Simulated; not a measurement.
# SiH4O3 (SMILES O[SiH](O)O), step by step

Wanted: a series of 105 runs (PBE0/def2-SVP, UPBE0/def2-SVP, PBE/def2-SVP, UPBE/def2-SVP, B3LYP/def2-SVP, UB3LYP/def2-SVP, HF/def2-SVP, UHF/def2-SVP, and more) of H4O3Si and its partners. 

The results are computed with an electronic-structure code.

## 1. Starting point

SiH4O3: 8 atoms, total charge 0, spin state singlet. SMILES: `O[SiH](O)O`. Geometry: relaxed at PBE0-D4/def2-TZVP. This is one conformer, not always the lowest. The run starts from this shape.

Bond lengths: O1–Si2 1.630 Å, Si2–O3 1.641 Å, Si2–O4 1.633 Å, O1–H5 0.959 Å, Si2–H6 1.476 Å, O3–H7 0.958 Å, O4–H8 0.958 Å. Angles: O1–Si2–O3 114.4°, O1–Si2–O4 109.0°, O3–Si2–O4 105.0°, O1–Si2–H6 104.5°, O3–Si2–H6 110.6°, O4–Si2–H6 113.5°, Si2–O1–H5 117.6°, Si2–O3–H7 117.9°, Si2–O4–H8 116.6°.

## 2. A geometry optimisation at PBE0/def2-SVP (paw set gaussian, start density atoms) (run 1)

Input file job.yaml:

```yaml
basis:
  gaussian: {orbitals: def2-SVP}
crystal:
  periodic: [false, false, false]
  atoms:
    - {symbol: O, position_ang: [0.057900, 1.618800, -0.225000]}
    - {symbol: Si, position_ang: [-0.171600, 0.082600, 0.269200]}
    - {symbol: O, position_ang: [1.169300, -0.861100, 0.196500]}
    - {symbol: O, position_ang: [-1.250800, -0.639700, -0.721300]}
    - {symbol: H, position_ang: [0.176800, 1.769800, -1.164500]}
    - {symbol: H, position_ang: [-0.642800, 0.209400, 1.662000]}
    - {symbol: H, position_ang: [1.894900, -0.655000, 0.786800]}
    - {symbol: H, position_ang: [-1.141700, -1.581700, -0.859700]}
hamiltonian: {xc: {name: PBE0}}
relax: {}
```

Launch:

```bash
dft run job.yaml --threads 1 --pin off --max-ram 3480MiB --events-out events.jsonl --progress --plain --runs-dir runs
```

What it wrote:

```text
Warning: RAYON_NUM_THREADS=1 ignored (pool sized by the plan → 1); use --threads N
The last accepted step is kept in runs//last_step.txt (removed where the run ends without a failure and the disk answers)
[... 58 lines left out ...]
Total energy: -14070.30771953 eV, -517.0742714958 hartree
[... 8 lines left out ...]
Dipole moment:     0.291666    -0.200198    -0.040983 e Å
```

Run time: 19 s. Hardware: 1 thread of Arm Neoverse V1, shared host; peak memory 0.15 GiB.

The path in brief:

```csv
step,energy from the first frame kept (eV),largest force (eV/Å)
1,0.0000,0.6045
2,-0.0131,0.3533
3,-0.0183,0.0578
4,-0.0187,0.0343
5,-0.0194,0.0435
6,-0.0195,0.0147
7,-0.0195,0.0074
```

After the run. Bond lengths: O1–Si2 1.649 Å, Si2–O3 1.660 Å, Si2–O4 1.652 Å, O1–H5 0.963 Å, Si2–H6 1.481 Å, O3–H7 0.961 Å, O4–H8 0.962 Å. Angles: O1–Si2–O3 114.2°, O1–Si2–O4 108.7°, O3–Si2–O4 104.4°, O1–Si2–H6 104.6°, O3–Si2–H6 110.8°, O4–Si2–H6 114.3°, Si2–O1–H5 115.8°, Si2–O3–H7 117.1°, Si2–O4–H8 115.2°.

## 3. The doublet cation: a geometry optimisation at UPBE0/def2-SVP (paw set gaussian, start density atoms) (run 2)

Input file molecule.yaml:

```yaml
basis:
  gaussian:
    orbitals: def2-SVP
crystal:
  periodic: [false, false, false]
  atoms:
    - {symbol: O, position_ang: [0.057900, 1.618800, -0.225000]}
    - {symbol: Si, position_ang: [-0.171600, 0.082600, 0.269200]}
    - {symbol: O, position_ang: [1.169300, -0.861100, 0.196500]}
    - {symbol: O, position_ang: [-1.250800, -0.639700, -0.721300]}
    - {symbol: H, position_ang: [0.176800, 1.769800, -1.164500]}
    - {symbol: H, position_ang: [-0.642800, 0.209400, 1.662000]}
    - {symbol: H, position_ang: [1.894900, -0.655000, 0.786800]}
    - {symbol: H, position_ang: [-1.141700, -1.581700, -0.859700]}
total_charge: 1
magnetization:
  spin_polarized: true
  initial_magnetization: 1
hamiltonian:
  xc: {name: PBE0}
relax: {}
```

Launch:

```bash
dft run molecule.yaml --threads 1 --pin off --max-ram 3480MiB --events-out events.jsonl --progress --plain --runs-dir runs
```

What it wrote:

```text
Warning: RAYON_NUM_THREADS=1 ignored (pool sized by the plan → 1); use --threads N
[... 1 set-up line as earlier in the session ...]
[... 72 lines left out ...]
Total energy: -14059.83167720 eV, -516.6892840409 hartree
[... 8 lines left out ...]
Dipole moment:    -0.115282     0.043045     0.217642 e Å
```

Run time: 48 s. Hardware: 1 thread of Arm Neoverse V1, shared host; peak memory 0.2 GiB.

Step by step:

| step | energy from the first frame kept (eV) | largest force (eV/Å) |
| --- | --- | --- |
| 1 | 0.0000 | 1.0638 |
| 2 | -0.1813 | 1.1910 |
| 3 | -0.2941 | 2.2779 |
| 4 | -0.6195 | 0.6959 |
| 5 | -0.7388 | 0.7377 |
| 6 | -0.7504 | 0.4323 |
| 7 | -0.7546 | 0.1082 |
| 8 | -0.7558 | 0.0447 |
| 9 | -0.7560 | 0.0059 |

After the run. Bond lengths: O1–Si2 1.596 Å, Si2–O3 1.597 Å, Si2–O4 1.597 Å, O1–H5 0.969 Å, O3–H7 0.969 Å, O4–H8 0.969 Å. Angles: O1–Si2–O3 118.6°, O1–Si2–O4 118.7°, O3–Si2–O4 118.7°, Si2–O1–H5 127.1°, Si2–O3–H7 126.9°, Si2–O4–H8 127.1°. A long bond or contact: Si2–H6 1.756 Å.

Runs 3 to 76 aren't shown in full; the table further down has their settings and results.

## 4. SiH3O2: a single-point energy at UPBE0-D4/def2-SVP (paw set gaussian, start density atoms) (run 77)

Input file input.yaml:

```yaml
basis:
  gaussian:
    orbitals: def2-SVP
crystal:
  periodic: [false, false, false]
  atoms:
    - {symbol: O, position_ang: [0.022787, 1.661067, -0.229696]}
    - {symbol: Si, position_ang: [-0.140085, 0.083331, 0.260432]}
    - {symbol: O, position_ang: [-1.239826, -0.654362, -0.758881]}
    - {symbol: H, position_ang: [0.215706, 1.796421, -1.163017]}
    - {symbol: H, position_ang: [-0.645332, 0.185493, 1.671206]}
    - {symbol: H, position_ang: [-1.185450, -1.612751, -0.819344]}
magnetization:
  spin_polarized: true
  initial_magnetization: 1
hamiltonian:
  xc: pbe0
  dispersion: d4
```

Launch:

```bash
dft run input.yaml --threads 1 --pin off --max-ram 3480MiB --events-out events.jsonl --progress --plain --runs-dir runs
```

What it wrote:

```text
Warning: RAYON_NUM_THREADS=1 ignored (pool sized by the plan → 1); use --threads N
Functional definition: PBE0
  name "PBE0"
  parameter a = 0.25
  parameter kappa = 0.804
  parameter beta = 0.06672455060314922
  exchange = (1 - a)*pbe_x(kappa = kappa, mu = beta*pi^2/3) + a*exact_x
  correlation = pbe_c(beta = beta)
580 factors; integrals over basis functions are off by at most 1.1e-3 eV
mean field evaluation 1: about -12000.9730 eV, gradient 4.4e1 eV
mean field evaluation 2: about -11988.7049 eV, gradient 7.1e1 eV
mean field evaluation 4: about -12007.6651 eV, gradient 9.2e-1 eV
mean field evaluation 8: about -12007.7378 eV, gradient 2.1e-1 eV
mean field evaluation 16: about -12007.7380 eV, gradient 1.2e-4 eV
mean field -12007.73799805 eV, -441.2762322912 hartree, gradient 3.1e-5 eV, S^2 0.751805; 0 other end points of the search recorded, 0 dependent functions left out
reference -12007.73801952 eV, -441.2762330802 hartree; 17, 16 occupied and 44, 45 virtual orbitals, 580 factors
Total energy: -12007.80749260 eV, -441.2787861688 hartree
```

It took 2.1 s on 1 thread of Arm Neoverse V1, shared host; peak memory 0.13 GiB.

Runs 78 to 105 aren't shown in full; the table further down has their settings and results.

## 5. SiH3O3: the energy at RPA@PBE/def2-SVP (paw set gaussian, start density atoms) (run 106)

Input file job.yaml:

```yaml
crystal:
  periodic: [false, false, false]
  atoms:
    - {symbol: O, position_ang: [0.225332, 1.614089, -0.313926]}
    - {symbol: Si, position_ang: [-0.074047, 0.080014, 0.239963]}
    - {symbol: O, position_ang: [1.270142, -0.906514, 0.233774]}
    - {symbol: O, position_ang: [-1.144203, -0.575741, -0.848955]}
    - {symbol: H, position_ang: [-0.202408, 1.819414, -1.154047]}
    - {symbol: H, position_ang: [1.897868, -0.764362, 0.949376]}
    - {symbol: H, position_ang: [-1.237882, -1.533200, -0.824184]}
basis:
  gaussian: {orbitals: def2-SVP}
total_charge: 0
magnetization: {spin_polarized: true, initial_magnetization: 1}
hamiltonian: {xc: pbe}
correlation: {method: rpa, frozen_orbitals: {H: 0, O: 1, Si: 5}}
```

Launch:

```bash
dft run job.yaml --threads 1 --pin off --max-ram 3480MiB --events-out events.jsonl --progress --plain --runs-dir runs
```

What it wrote:

```text
Warning: RAYON_NUM_THREADS=1 ignored (pool sized by the plan → 1); use --threads N
Functional definition: PBE
  name "PBE"
[... 2 set-up lines as earlier in the session ...]
  exchange = pbe_x(kappa = kappa, mu = beta*pi^2/3)
[... 1 set-up line as earlier in the session ...]
709 factors; integrals over basis functions are off by at most 1.0e-3 eV
mean field evaluation 1: about -14038.1329 eV, gradient 6.3e1 eV
mean field evaluation 2: about -14038.1280 eV, gradient 6.3e1 eV
mean field evaluation 4: about -14051.3172 eV, gradient 8.4e0 eV
mean field evaluation 8: about -14051.7203 eV, gradient 3.0e-1 eV
mean field evaluation 16: about -14051.7178 eV, gradient 1.0e-4 eV
mean field evaluation 32: about -14035.4390 eV, gradient 5.2e1 eV
mean field -14051.71775177 eV, -516.3911027811 hartree, gradient 5.5e-6 eV, S^2 0.751339; 2 other end points of the search recorded, 0 dependent functions left out
8 core orbitals not correlated: weight in the atoms' cores, before any rotation towards them, 1.000 or more for the frozen orbitals, at most 0.000 for the correlated occupied ones
reference -14015.12266389 eV, -515.0462581066 hartree; 13, 12 occupied and 54, 55 virtual orbitals, 709 factors
Total energy: -14041.37199662 eV, -516.0109032920 hartree
```

Wall time 5.1 s (1 thread of Arm Neoverse V1, shared host); peak memory 0.16 GiB.

(Continued in part 2 of 2.)
